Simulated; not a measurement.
# Li2SiSe3: a trial structure relaxed

Aim: relax Li2SiSe3 from this start, ScCo3B2 type (P6/mmm, No. 191), and see where it ends.

Program: an electronic-structure code. Level of theory: DFT PBE, scalar-relativistic, plane waves, PAW. These are calculated values, not measurements.

### Step 1. Starting point

The structure is hexagonal, space group P6/mmm (No. 191). The conventional cell has a = 6.027 Å, b = 6.027 Å, c = 3.670 Å, α = 90.00°, β = 90.00°, γ = 120.00°. Around Li (site symmetry -6m2) lie 6 Se at 2.53 Å and 3 Li at 3.48 Å and 3 Si at 3.48 Å. Around Si (site symmetry 6/mmm) lie 6 Li at 3.48 Å and 12 Se at 3.53 Å. Around Se (site symmetry mmm) lie 4 Li at 2.53 Å.

As a file:

```xyz
6
Lattice="6.0266 0.0000 0.0000 -3.0133 5.2192 0.0000 0.0000 0.0000 3.6697" Properties=species:S:1:pos:R:3 pbc="T T T"
Li    0.0000    3.4795    0.0000
Li    3.0133    1.7397    0.0000
Si    0.0000    0.0000    0.0000
Se    3.0133    0.0000    1.8349
Se    1.5067    2.6096    1.8349
Se   -1.5067    2.6096    1.8349
```

### Step 2. A first look at the start

Input file input.yaml:

```yaml
crystal:
  lattice:
    - [6.0266101664, 0.0, 0.0]
    - [-3.0133050832, 5.2191975027, 0.0]
    - [0.0, 0.0, 3.6697106982]
  atoms:
    - { symbol: Li, position: [0.3333333333, 0.6666666667, 0.0] }
    - { symbol: Li, position: [0.6666666667, 0.3333333333, 0.0] }
    - { symbol: Si, position: [0.0, 0.0, 0.0] }
    - { symbol: Se, position: [0.5, 0.0, 0.5] }
    - { symbol: Se, position: [0.5, 0.5, 0.5] }
    - { symbol: Se, position: [0.0, 0.5, 0.5] }
basis:
  ecutwfc: 420
kpoints:
  mp_grid: { grid: [6, 6, 6] }
hamiltonian:
  xc: pbe
scf:
  occupations: { method: gaussian, width: 0.1 }
  lower_state_search: "off"
output:
  forces: true
  stress: true
  eigenvalues: true
```

Launch:

```bash
dft run input.yaml --threads 1 --pin off --max-ram 2560MiB --backend cpu --events-out ev --progress --plain --runs-dir out
```

Standard output, cut to the lines that bear on the results:

```text
Warning: RAYON_NUM_THREADS=1 ignored (pool sized by the plan → 1); use --threads N
[...]
Pseudopotentials: kind: paw
Pseudopotential: Li, paw, valence charge 3, recommended cutoff 420 eV (normal), Li.paw
Pseudopotential: Si, paw, valence charge 4, recommended cutoff 420 eV (normal), Si.paw
Pseudopotential: Se, paw, valence charge 16, recommended cutoff 420 eV (normal), Se.paw
Functional definition: PBE
[...]
Crystal: 6 atoms, lattice volume = 115.427 Å³
Basis set: ecut = 420 eV, 2275 PW (Γ), exchange–correlation on 90×90×50 points (8 copies of the dense FFT grid, shifted against one another)
Bands: 35, of which v1, the nominal top of the filled ones, is band 29 counted from 1 (28 counted from 0)
Symmetry: 24 space group operations
Space group: P6/mmm (ITA 191), of the structure as read, at distance tolerance 4.9e-5 Å
k-points: 28 of 216
[...]
SCF iter   1: F=—  HF=-17452.470275 eV  |F-HF|=—  |Δ(HF+E_count)|=         —  Δρ=2.93e-3  dr2=1.60e-2  ethr=1.77e-3  ⟨swp⟩=6.8  Hψ=3868  notcnv=0
[...]
SCF iter   7: F=-17452.463163 eV  HF=-17452.463163 eV  |F-HF|=3.47e-8  |Δ(HF+E_count)|=   8.06e-7  Δρ=8.03e-6  dr2=9.05e-8  ethr=1.72e-10  ⟨swp⟩=6.9  Hψ=4508  notcnv=0
[...]
SCF converged after 7 iterations
Free energy (F): -17452.463163 eV
[...]
E sigma→0 (E₀):  -17452.455371 eV
Entropy (-TS):   -0.015585 eV (-2.598 meV/atom)
Fermi energy:    7.418470 eV
[...]
--- Forces (eV/Å), atoms counted from 1 ---
  atom   1  Li     0.00000000     0.00000000     0.00000000
  atom   2  Li     0.00000000    -0.00000000     0.00000000
  atom   3  Si    -0.00000000    -0.00000000     0.00000000
  atom   4  Se    -0.00000000     0.00000000     0.00000000
  atom   5  Se     0.00000000    -0.00000000     0.00000000
  atom   6  Se     0.00000000     0.00000000     0.00000000
[...]
--- Stress (GPa, compression-positive) ---
       -1.399210       0.000000       0.000000
       -0.000000      -1.399210       0.000000
        0.000000       0.000000       6.526913
  P = ⅓ Tr σ = 1.2428 GPa (12.428 kbar)
--- Band table (eV; the first three rows and the last of 28) ---
[...]
```

It took 6.8 s on 1 thread of Arm Neoverse V1, shared host; peak memory 0.38 GiB.

Read-out: pressure 1.2 GPa, largest force 0.00 eV/Å, gap on this mesh none (metal). By this gap the next run takes a mesh of 6×6×10.

### Step 3. Full relaxation

Edit input.yaml of step 2 so:

```diff
@@ -15,3 +15,3 @@
 kpoints:
-  mp_grid: { grid: [6, 6, 6] }
+  mp_grid: { grid: [6, 6, 10] }
 hamiltonian:
@@ -20,3 +20,2 @@
   occupations: { method: gaussian, width: 0.1 }
-  lower_state_search: "off"
 output:
@@ -25 +24,6 @@
   eigenvalues: true
+relax:
+  adjacent_minimum: "off"
+  f_tol: 0.01
+  max_steps: 80
+  cell: { stress_tol: 0.05 }
```

Launch:

```bash
dft run input.yaml --threads 1 --pin off --max-ram 2560MiB --backend cpu --events-out ev --progress --plain --runs-dir out
```

Standard output:

```text
Warning: RAYON_NUM_THREADS=1 ignored (pool sized by the plan → 1); use --threads N
Engine: dft, aarch64-unknown-linux-gnu
Pseudopotentials: kind: paw
Pseudopotential: Li, paw, valence charge 3, recommended cutoff 420 eV (normal), Li.paw
Pseudopotential: Si, paw, valence charge 4, recommended cutoff 420 eV (normal), Si.paw
Pseudopotential: Se, paw, valence charge 16, recommended cutoff 420 eV (normal), Se.paw
Functional definition: PBE
  parameter kappa = 0.804
  parameter beta = 0.06672455060314922
  exchange = pbe_x(kappa = kappa, mu = beta*pi^2/3)
  correlation = pbe_c(beta = beta)
Crystal: 6 atoms, lattice volume = 115.427 Å³
Basis set: ecut = 420 eV, 2275 PW (Γ), exchange–correlation on 90×90×50 points (8 copies of the dense FFT grid, shifted against one another)
Bands: 35, of which v1, the nominal top of the filled ones, is band 29 counted from 1 (28 counted from 0)
Symmetry: 24 space group operations
Space group: P6/mmm (ITA 191), of the structure as read, at distance tolerance 4.9e-5 Å
k-points: 42 of 360
Non-local potential: Li, projectors of the file, l = 0: 3, l = 1: 2, l = 2: 1
Non-local potential: Si, projectors of the file, l = 0: 2, l = 1: 2, l = 2: 2
Non-local potential: Se, projectors of the file, l = 0: 2, l = 1: 2, l = 2: 3, l = 3: 1
PAW form: soft (Blöchl's): semilocal exchange-correlation on the pseudo side does not see the compensation charge
PAW one-centre angular grid: Li, 110 points (default); XC on 64 Gauss nodes
PAW one-centre angular grid: Si, 110 points (default); XC on 64 Gauss nodes
PAW one-centre angular grid: Se, 590 points (default); XC on 64 Gauss nodes
Initial density: superposition of atomic densities (neutral atoms: chi_scale 0, normalization atom), corrected by the library's trained network
Initial wavefunctions: pseudopotential atomic-orbital guess
Functional: x = pbe(κ = 0.804, μ = 0.2195149727645171), c = pbe(β = 0.06672455060314922)
SCF iter   1: F=—  HF=-17452.462135 eV  |F-HF|=—  |Δ(HF+E_count)|=         —  Δρ=3.01e-3  dr2=1.56e-2  ethr=1.77e-3  ⟨swp⟩=6.8  Hψ=5831  notcnv=0
preconditioner: auto → Kerker (q_TF=auto, 2.433 Å⁻¹)  [metal: Δε(μ)=0.037 eV  Ē_g=8.173 eV  σ=0.100 eV  W_gap=0.20  n_scr=32 (ndim 8)  ℏωp=16.9 eV  f_vac=0.000  D(μ)=3.14/eV (n_scr^D=26)]
SCF iter   2: F=—  HF=-17452.457504 eV  |F-HF|=—  |Δ(HF+E_count)|=   4.63e-3  Δρ=1.85e-3  dr2=7.94e-3  ethr=2.68e-5  ⟨swp⟩=1.1  Hψ=1811  notcnv=0
SCF iter   3: F=—  HF=-17452.455177 eV  |F-HF|=—  |Δ(HF+E_count)|=   2.33e-3  Δρ=4.85e-4  dr2=4.98e-4  ethr=1.37e-5  ⟨swp⟩=2.0  Hψ=1933  notcnv=0  defer=4
SCF iter   4: F=—  HF=-17452.455158 eV  |F-HF|=—  |Δ(HF+E_count)|=   1.87e-5  Δρ=2.22e-4  dr2=1.51e-4  ethr=8.59e-7  ⟨swp⟩=2.0  Hψ=2630  notcnv=0  defer=4
SCF iter   5: F=—  HF=-17452.455040 eV  |F-HF|=—  |Δ(HF+E_count)|=   1.18e-4  Δρ=1.25e-4  dr2=4.41e-5  ethr=2.60e-7  ⟨swp⟩=2.0  Hψ=2631  notcnv=0  defer=4
SCF iter   6: F=—  HF=-17452.455108 eV  |F-HF|=—  |Δ(HF+E_count)|=   6.78e-5  Δρ=3.75e-5  dr2=1.60e-6  ethr=7.60e-8  ⟨swp⟩=2.0  Hψ=1915  notcnv=0  defer=4
SCF iter   7: F=-17452.455108 eV  HF=-17452.455108 eV  |F-HF|=5.49e-9  |Δ(HF+E_count)|=   7.37e-7  Δρ=6.66e-6  dr2=5.86e-8  ethr=1.72e-10  ⟨swp⟩=6.8  Hψ=6800  notcnv=0
SCF 1 converged in 7 iterations: F = -17452.455108 eV  dr2 = 5.86e-8
relax step   1: F+E_penalty+E_count = -17452.45510845 eV  Δ(F+E_penalty+E_count) = +0.000e0 eV  max|allowed force component| = 1.927e-18 eV/Å  Δτ_max = 0.0000 Å  P = +1.290 GPa  Ω = 115.427 Å³  (7 SCF iters, dr2 threshold 1.00e-7 eV, accepted)
Crystal: 6 atoms, lattice volume = 116.614 Å³
Basis set: ecut = 420 eV, 2293 PW (Γ), exchange–correlation on 90×90×50 points (8 copies of the dense FFT grid, shifted against one another)
Initial density: handed on by an earlier stage of this run
Initial wavefunctions: those handed on with the density
iter 1 solved again at ethr=1.30e-4 eV; its pass at ethr=3.10e-3 eV (dr2=7.56e-2 eV) is discarded
SCF iter   1: F=—  HF=-17452.656058 eV  |F-HF|=—  |Δ(HF+E_count)|=         —  Δρ=4.26e-3  dr2=7.58e-2  ethr=1.30e-4  ⟨swp⟩=2.0  Hψ=7398  notcnv=0
preconditioner: auto → Kerker (q_TF=auto, 2.428 Å⁻¹)  [metal: Δε(μ)=0.029 eV  Ē_g=8.161 eV  σ=0.100 eV  W_gap=0.16  n_scr=26 (ndim 8)  ℏωp=16.8 eV  f_vac=0.000  D(μ)=3.15/eV (n_scr^D=26)]
SCF iter   2: F=—  HF=-17452.644074 eV  |F-HF|=—  |Δ(HF+E_count)|=   1.20e-2  Δρ=2.29e-3  dr2=2.17e-2  ethr=1.30e-4  ⟨swp⟩=1.1  Hψ=1479  notcnv=0
SCF iter   3: F=—  HF=-17452.639190 eV  |F-HF|=—  |Δ(HF+E_count)|=   4.88e-3  Δρ=6.34e-4  dr2=1.13e-3  ethr=3.74e-5  ⟨swp⟩=1.6  Hψ=1525  notcnv=0
SCF iter   4: F=—  HF=-17452.638993 eV  |F-HF|=—  |Δ(HF+E_count)|=   1.96e-4  Δρ=2.64e-4  dr2=1.51e-4  ethr=1.95e-6  ⟨swp⟩=2.0  Hψ=2669  notcnv=0
SCF iter   5: F=—  HF=-17452.638897 eV  |F-HF|=—  |Δ(HF+E_count)|=   9.68e-5  Δρ=1.35e-4  dr2=2.74e-5  ethr=2.61e-7  ⟨swp⟩=2.0  Hψ=2686  notcnv=0
SCF iter   6: F=—  HF=-17452.638895 eV  |F-HF|=—  |Δ(HF+E_count)|=   1.95e-6  Δρ=3.48e-5  dr2=2.80e-6  ethr=4.72e-8  ⟨swp⟩=2.5  Hψ=2329  notcnv=0
SCF iter   7: F=-17452.638894 eV  HF=-17452.638894 eV  |F-HF|=7.56e-8  |Δ(HF+E_count)|=   3.10e-7  Δρ=1.14e-5  dr2=2.52e-7  ethr=1.03e-9  ⟨swp⟩=7.0  Hψ=6676  notcnv=0
SCF 2 converged in 7 iterations: F = -17452.638894 eV  dr2 = 2.52e-7
relax step   2: F+E_penalty+E_count = -17452.63889419 eV  Δ(F+E_penalty+E_count) = -1.838e-1 eV  max|allowed force component| = 1.927e-18 eV/Å  Δτ_max = 0.0000 Å  P = +0.606 GPa  Ω = 116.614 Å³  energy of the carried Pulay correction = -2.626e-5 eV  (7 SCF iters, dr2 threshold 6.00e-7 eV, accepted)
Crystal: 6 atoms, lattice volume = 117.488 Å³
Basis set: ecut = 420 eV, 2269 PW (Γ), exchange–correlation on 90×90×50 points (8 copies of the dense FFT grid, shifted against one another)
iter 1 solved again at ethr=2.88e-5 eV; its pass at ethr=3.10e-3 eV (dr2=1.67e-2 eV) is discarded
SCF iter   1: F=—  HF=-17452.676024 eV  |F-HF|=—  |Δ(HF+E_count)|=         —  Δρ=2.07e-3  dr2=1.68e-2  ethr=2.88e-5  ⟨swp⟩=2.0  Hψ=8170  notcnv=0
preconditioner: auto → Kerker (q_TF=auto, 2.425 Å⁻¹)  [metal: Δε(μ)=0.015 eV  Ē_g=8.184 eV  σ=0.100 eV  W_gap=0.09  n_scr=26 (ndim 8)  ℏωp=16.8 eV  f_vac=0.000  D(μ)=3.13/eV (n_scr^D=26)]
SCF iter   2: F=—  HF=-17452.673344 eV  |F-HF|=—  |Δ(HF+E_count)|=   2.68e-3  Δρ=1.20e-3  dr2=5.36e-3  ethr=2.88e-5  ⟨swp⟩=1.1  Hψ=1479  notcnv=0
SCF iter   3: F=—  HF=-17452.672113 eV  |F-HF|=—  |Δ(HF+E_count)|=   1.23e-3  Δρ=3.17e-4  dr2=3.23e-4  ethr=9.23e-6  ⟨swp⟩=2.6  Hψ=2675  notcnv=0
SCF iter   4: F=—  HF=-17452.671877 eV  |F-HF|=—  |Δ(HF+E_count)|=   2.36e-4  Δρ=1.97e-4  dr2=8.72e-5  ethr=5.57e-7  ⟨swp⟩=2.2  Hψ=2595  notcnv=0
SCF iter   5: F=—  HF=-17452.671860 eV  |F-HF|=—  |Δ(HF+E_count)|=   1.73e-5  Δρ=6.05e-5  dr2=6.96e-6  ethr=1.50e-7  ⟨swp⟩=2.0  Hψ=1853  notcnv=0
SCF iter   6: F=-17452.671858 eV  HF=-17452.671859 eV  |F-HF|=3.41e-7  |Δ(HF+E_count)|=   8.65e-7  Δρ=1.65e-5  dr2=4.47e-7  ethr=1.03e-9  ⟨swp⟩=5.4  Hψ=8090  notcnv=0
SCF 3 converged in 6 iterations: F = -17452.671858 eV  dr2 = 4.47e-7
relax step   3: F+E_penalty+E_count = -17452.67185846 eV  Δ(F+E_penalty+E_count) = -3.296e-2 eV  max|allowed force component| = 2.776e-17 eV/Å  Δτ_max = 0.0000 Å  P = +0.352 GPa  Ω = 117.488 Å³  energy of the carried Pulay correction = -4.962e-5 eV  (6 SCF iters, dr2 threshold 6.00e-7 eV, accepted)
Crystal: 6 atoms, lattice volume = 118.439 Å³
Basis set: ecut = 420 eV, 2341 PW (Γ), exchange–correlation on 90×90×50 points (8 copies of the dense FFT grid, shifted against one another)
iter 1 solved again at ethr=3.32e-7 eV; its pass at ethr=3.10e-3 eV (dr2=1.93e-4 eV) is discarded
SCF iter   1: F=—  HF=-17452.673160 eV  |F-HF|=—  |Δ(HF+E_count)|=         —  Δρ=2.38e-4  dr2=1.82e-4  ethr=3.32e-7  ⟨swp⟩=3.0  Hψ=7569  notcnv=0
preconditioner: auto → Kerker (q_TF=auto, 2.422 Å⁻¹)  [metal: Δε(μ)=0.051 eV  Ē_g=8.169 eV  σ=0.100 eV  W_gap=0.28  n_scr=26 (ndim 8)  ℏωp=16.7 eV  f_vac=0.000  D(μ)=3.13/eV (n_scr^D=26)]
SCF iter   2: F=—  HF=-17452.672999 eV  |F-HF|=—  |Δ(HF+E_count)|=   1.62e-4  Δρ=1.59e-4  dr2=9.50e-5  ethr=3.14e-7  ⟨swp⟩=1.0  Hψ=1470  notcnv=0
SCF iter   3: F=—  HF=-17452.672963 eV  |F-HF|=—  |Δ(HF+E_count)|=   3.54e-5  Δρ=4.96e-5  dr2=7.24e-6  ethr=1.64e-7  ⟨swp⟩=2.0  Hψ=1947  notcnv=0
SCF iter   4: F=—  HF=-17452.672960 eV  |F-HF|=—  |Δ(HF+E_count)|=   3.21e-6  Δρ=3.55e-5  dr2=1.92e-6  ethr=1.25e-8  ⟨swp⟩=2.0  Hψ=2683  notcnv=0
SCF iter   5: F=-17452.672960 eV  HF=-17452.672960 eV  |F-HF|=8.24e-9  |Δ(HF+E_count)|=   3.07e-7  Δρ=7.45e-6  dr2=1.13e-7  ethr=9.11e-10  ⟨swp⟩=6.9  Hψ=6864  notcnv=0
SCF 4 converged in 5 iterations: F = -17452.672960 eV  dr2 = 1.13e-7
relax step   4: F+E_penalty+E_count = -17452.67295995 eV  Δ(F+E_penalty+E_count) = -1.101e-3 eV  max|allowed force component| = 1.156e-17 eV/Å  Δτ_max = 0.0000 Å  P = -0.000 GPa  Ω = 118.439 Å³  energy of the carried Pulay correction = -9.626e-5 eV  (5 SCF iters, dr2 threshold 5.28e-7 eV, accepted)
Basis set: ecut = 420 eV, 2341 PW (Γ), exchange–correlation on 80×80×54 points (8 copies of the dense FFT grid, shifted against one another)
Initial wavefunctions: pseudopotential atomic-orbital guess (no wavefunctions were taken with the density)
iter 1 solved again at ethr=9.02e-8 eV; its pass at ethr=3.10e-3 eV (dr2=5.23e-5 eV) is discarded
SCF iter   1: F=—  HF=-17452.666003 eV  |F-HF|=—  |Δ(HF+E_count)|=         —  Δρ=7.67e-4  dr2=1.70e-5  ethr=9.02e-8  ⟨swp⟩=3.0  Hψ=9596  notcnv=0
preconditioner: auto → Kerker (q_TF=auto, 2.422 Å⁻¹)  [metal: Δε(μ)=0.050 eV  Ē_g=8.169 eV  σ=0.100 eV  W_gap=0.28  n_scr=26 (ndim 8)  ℏωp=16.7 eV  f_vac=0.000  D(μ)=3.13/eV (n_scr^D=26)]
SCF iter   2: F=—  HF=-17452.671311 eV  |F-HF|=—  |Δ(HF+E_count)|=   5.31e-3  Δρ=3.89e-4  dr2=4.14e-6  ethr=2.94e-8  ⟨swp⟩=2.0  Hψ=1872  notcnv=0
SCF iter   3: F=—  HF=-17452.673165 eV  |F-HF|=—  |Δ(HF+E_count)|=   1.85e-3  Δρ=2.97e-5  dr2=6.09e-8  ethr=7.14e-9  ⟨swp⟩=2.1  Hψ=2046  notcnv=0
SCF iter   4: F=—  HF=-17452.673176 eV  |F-HF|=—  |Δ(HF+E_count)|=   1.03e-5  Δρ=3.84e-6  dr2=1.29e-8  ethr=1.05e-10  ⟨swp⟩=2.0  Hψ=2693  notcnv=0
SCF iter   5: F=—  HF=-17452.673176 eV  |F-HF|=—  |Δ(HF+E_count)|=   8.95e-8  Δρ=1.61e-6  dr2=4.78e-9  ethr=2.23e-11  ⟨swp⟩=3.0  Hψ=2831  notcnv=0
SCF iter   6: F=—  HF=-17452.673176 eV  |F-HF|=—  |Δ(HF+E_count)|=   3.73e-9  Δρ=4.06e-7  dr2=4.25e-10  ethr=8.24e-12  ⟨swp⟩=2.0  Hψ=1844  notcnv=0
SCF iter   7: F=-17452.673176 eV  HF=-17452.673176 eV  |F-HF|=1.09e-11  |Δ(HF+E_count)|=  1.06e-10  Δρ=4.89e-8  dr2=4.84e-12  ethr=1.00e-12  ⟨swp⟩=4.1  Hψ=4647  notcnv=0
SCF 5 converged in 7 iterations: F = -17452.673176 eV  dr2 = 4.84e-12
relax step   5: F+E_penalty+E_count = -17452.67317581 eV  Δ(F+E_penalty+E_count) = -2.159e-4 eV  max|allowed force component| = 2.313e-17 eV/Å  Δτ_max = 0.0000 Å  P = +0.003 GPa  Ω = 118.439 Å³  stress off target by 4.12e-2 GPa  SCF on the basis re-selected at this cell (its energy is not comparable with the rows above)  (7 SCF iters)
basis re-selected at this cell: Δ(F+E_penalty+E_count) = -2.159e-4 eV, ΔP = +0.003 GPa vs the last step (what re-selecting the basis moved, of the pressure what is left beyond the Pulay correction that the steps carried, after the strain that the cell walked since its last selection, with what the two solves' SCF thresholds leave and, on support functions, any second-order correction that the steps lacked; it is no measure of the basis error at this ecutwfc). The dense FFT grid was sized anew with the basis: this SCF ran on 40×40×27 points, the steps before it on 45×45×25, so part of this shift can come from that change (see relax.cell in the input reference). This SCF's stress stands 4.12e-2 GPa from its target on what of the cell is left free (relax.cell.stress_tol is 5.00e-2 GPa) and its largest allowed force component is 2.31e-17 eV/Å (relax.f_tol is 1.00e-2 eV/Å): within both
SCF converged after 7 iterations
Free energy (F): -17452.673176 eV
Harris-Foulkes:  -17452.673176 eV  (|F-HF|=1.09e-11)
Internal energy: -17452.657516 eV  (E = F + TS)
E sigma→0 (E₀):  -17452.665346 eV
Entropy (-TS):   -0.015660 eV (-2.610 meV/atom)
Fermi energy:    7.292925 eV
--- Per-component energies (eV) ---
  E_band       = -1349.150778
  E_kinetic    = 431.864537
  E_local      = -8489.108155  (includes V_loc(G=0)·N_el)
  E_nonlocal   = -1825.350106
  E_hartree    = 4135.554705
  E_xc         = -386.979733
  E_vxc        = -365.680576  (∫ρ·V_xc dr)
  E_paw        = -6288.214634  (= ΣΔE_a)
  E_vpaw       = 628.015638  (= ΣTr[D̂ρ^β])
  E_aug_tail   = -0.001626  (compensation charges beyond the density's cutoff)
  E_ewald      = -5030.422504
  E_smearing   = -0.015660  (= −TS)
  E_closure    = -0.000000  (closes the sum)
  Σ components = -17452.673176   (vs F -17452.673176, Δ=0.00e0)
--- Forces (eV/Å), atoms counted from 1 ---
  atom   1  Li     0.00000000    -0.00000000     0.00000000
  atom   2  Li     0.00000000     0.00000000     0.00000000
  atom   3  Si     0.00000000    -0.00000000     0.00000000
  atom   4  Se     0.00000000    -0.00000000     0.00000000
  atom   5  Se    -0.00000000     0.00000000     0.00000000
  atom   6  Se     0.00000000     0.00000000     0.00000000
  max |Σ_I F_I| component: 7.89e-31 eV/Å
--- Stress (GPa, compression-positive) ---
       -0.016184       0.000000       0.000000
       -0.000000      -0.016184       0.000000
        0.000000       0.000000       0.041157
  P = ⅓ Tr σ = 0.0029 GPa (0.029 kbar)
--- Band table (eV; the first three rows and the last of 42) ---
  k-point 0: bands = ["-40.9464", "-40.9424", "-40.9424", "-40.9336", "-40.9336", "-40.9249", "-40.8431", "-40.8380", "-40.8380", "-40.8065", "-40.8065", "-40.8046", "-40.7851", "-40.7792", "-40.7792", "-38.9709", "-38.9680", "-7.5674", "-4.9932", "-4.9932", "0.2130", "0.6208", "2.2435", "2.2435", "3.5504", "6.2980", "6.2980", "8.1744", "8.1744", "8.3498", "9.1402", "9.6135", "9.6135", "10.0508", "11.4269"]
  k-point 1: bands = ["-40.9464", "-40.9424", "-40.9424", "-40.9336", "-40.9336", "-40.9249", "-40.8432", "-40.8381", "-40.8381", "-40.8065", "-40.8065", "-40.8046", "-40.7851", "-40.7791", "-40.7791", "-38.9709", "-38.9679", "-7.5487", "-4.9694", "-4.9694", "0.1863", "0.6170", "2.3040", "2.3040", "3.4523", "5.9816", "5.9816", "8.0773", "8.0773", "8.3683", "8.6688", "9.4743", "9.4743", "10.4994", "11.5256"]
  k-point 2: bands = ["-40.9464", "-40.9424", "-40.9424", "-40.9336", "-40.9336", "-40.9249", "-40.8434", "-40.8381", "-40.8381", "-40.8066", "-40.8066", "-40.8046", "-40.7849", "-40.7791", "-40.7791", "-38.9709", "-38.9675", "-7.4986", "-4.9057", "-4.9057", "0.0969", "0.6070", "2.4757", "2.4757", "3.2820", "5.3099", "5.3099", "7.7183", "7.7183", "7.7707", "8.4173", "9.2791", "9.2791", "11.2931", "11.5843"]
  k-point 41: bands = ["-40.9412", "-40.9412", "-40.9404", "-40.9354", "-40.9323", "-40.9323", "-40.8411", "-40.8411", "-40.8380", "-40.8067", "-40.8057", "-40.8057", "-40.7818", "-40.7818", "-40.7790", "-38.9686", "-38.9686", "-6.3450", "-6.3450", "-4.8527", "0.2472", "2.4669", "2.4669", "3.1905", "3.3079", "3.3079", "4.4787", "6.4123", "6.4123", "7.3899", "8.2224", "8.2224", "8.2519", "11.9267", "11.9267"]
--- Relaxed structure (4 steps of the walk, 4 accepted, 1 SCFs on fresh bases) ---
  F+E_penalty+E_count = -17452.67317581 eV   max|allowed force component| = 2.313e-17 eV/Å   (the final SCF, on the basis selected at the relaxed cell)
  cell:  # Å, volume = 118.4393 Å³
    - [5.863871316307297, 0.0, 0.0]
    - [-2.9319356581536486, 5.078261524445015, 0.0]
    - [0.0, 0.0, 3.977373814763905]
  atoms:
    - { symbol: Li, position: [0.3333333333333333, 0.6666666666666667, 0.0] }
    - { symbol: Li, position: [0.6666666666666667, 0.33333333333333326, 0.0] }
    - { symbol: Si, position: [2.3849316169240895e-35, 6.034831845741246e-35, 0.0] }
    - { symbol: Se, position: [0.5, 7.495491782927027e-35, 0.5] }
    - { symbol: Se, position: [0.5, 0.5, 0.5] }
    - { symbol: Se, position: [0.0, 0.5, 0.5] }
```

It took 55 s on 1 thread of Arm Neoverse V1, shared host; peak memory 0.42 GiB.

The steps of the relaxation:

| step | E - E(step 1) (eV/cell) | largest force component (eV/Å) | pressure (GPa) | volume (Å³) |
| --- | --- | --- | --- | --- |
| 1 | 0.0000 | 0.0000 | 1.29 | 115.43 |
| 2 | -0.1838 | 0.0000 | 0.61 | 116.61 |
| 3 | -0.2168 | 0.0000 | 0.35 | 117.49 |
| 4 | -0.2179 | 0.0000 | 0.00 | 118.44 |
| 5 | -0.2181 | 0.0000 | 0.00 | 118.44 |

Step 1 is the start. Step 5 repeats the geometry before it on a plane-wave basis chosen anew for that cell, so its energy need not be comparable with the rows above.

|  | before | after | change |
| --- | --- | --- | --- |
| a (Å) | 6.027 | 5.864 | -2.7 % |
| b (Å) | 6.027 | 5.864 | -2.7 % |
| c (Å) | 3.670 | 3.977 | +8.4 % |
| volume (Å³/atom) | 19.24 | 19.74 | +2.6 % |
| shortest distance (Å) | 2.529 | 2.612 | +3.3 % |
| space group (0.01 Å) | P6/mmm | P6/mmm | same |

The run keeps the 24 symmetry operations of the start, so it could not have lowered the symmetry.

(Continued in part 2 of 2.)
